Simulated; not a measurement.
CH5BrOSn, SMILES C[O][SnH2][Br]: vertical energies of changing the electron count, run with the Python package of the program (0.2.0).

Input file `ch5brosn.xyz`:
```text
9

C    -0.62390   -0.06130   -1.25720
O     0.41870   -0.74360   -0.78010
Sn    0.62280   -0.24180    1.12260
Br    1.56870    2.13750    1.29190
H    -0.47960    1.07000   -1.22640
H    -0.82350   -0.26170   -2.33770
H    -1.57380   -0.28020   -0.71390
H     1.85450   -1.30560    1.87360
H    -0.87540   -0.35980    2.01030
```

Script `run_ip.py`:
```python
# -*- coding: utf-8 -*-
from dataclasses import dataclass

import dft


@dataclass(frozen=True)
class Settings:
    basis_set: str = "def2-SVP"
    functional: str = "B3LYP"
    vdw: str = "d3bj"


cfg = Settings()


def total_energy(molecule, charge=0, unpaired=0):
    calc = (
        molecule.calculation()
        .basis(gaussian=cfg.basis_set)
        .functional(cfg.functional, dispersion=cfg.vdw)
        .accuracy("high")
    )
    if charge:
        calc = calc.charge(charge)
    if unpaired:
        calc = calc.spin("collinear", total=unpaired)
    report = calc.run(threads=1).report
    if report["published_state_doubts"]:
        print("  doubts:", report["published_state_doubts"])
    return report["free_energy_ev"]

ch5brosn = dft.Crystal.molecule_from_extxyz("ch5brosn.xyz")

parent = total_energy(ch5brosn, 0, 0)
cation = total_energy(ch5brosn, 1, 1)
print(f"E(N)   = {parent:.5f} eV")
print(f"E(N-1) = {cation:.5f} eV  (1 unpaired)")
print(f"vertical ionisation energy {cation - parent:.3f} eV")
```

What does it cost to change the electron count at this fixed geometry?

At this unrelaxed geometry removing an electron costs 9.85 eV.

What the script printed:

Running `python run_ip.py` prints:
```text
E(N)   = -79035.83728 eV
E(N-1) = -79025.98445 eV  (1 unpaired)
vertical ionisation energy 9.853 eV
```

Caveats:
- These settings explore the input space; basis and method may be short of convergence.
- The geometry is a force-field or estimated start, not a minimum of this method, and the basis set is short of its limit. All parts are taken at fixed geometry, without zero-point energy. At an unrelaxed start these energies can be a whole eV from those at the minimum, and a small affinity can change sign.
- def2 sets replace the cores of elements past krypton by effective core potentials.
- b3lyp holds the VWN-RPA fit, as in Gaussian; the form of ORCA and Turbomole is b3lyp5.
- Hardware and time: 48 s on 1 thread of AMD EPYC 9R45 96-Core Processor (Zen 5) (shared host), peak memory 0.85 GiB.
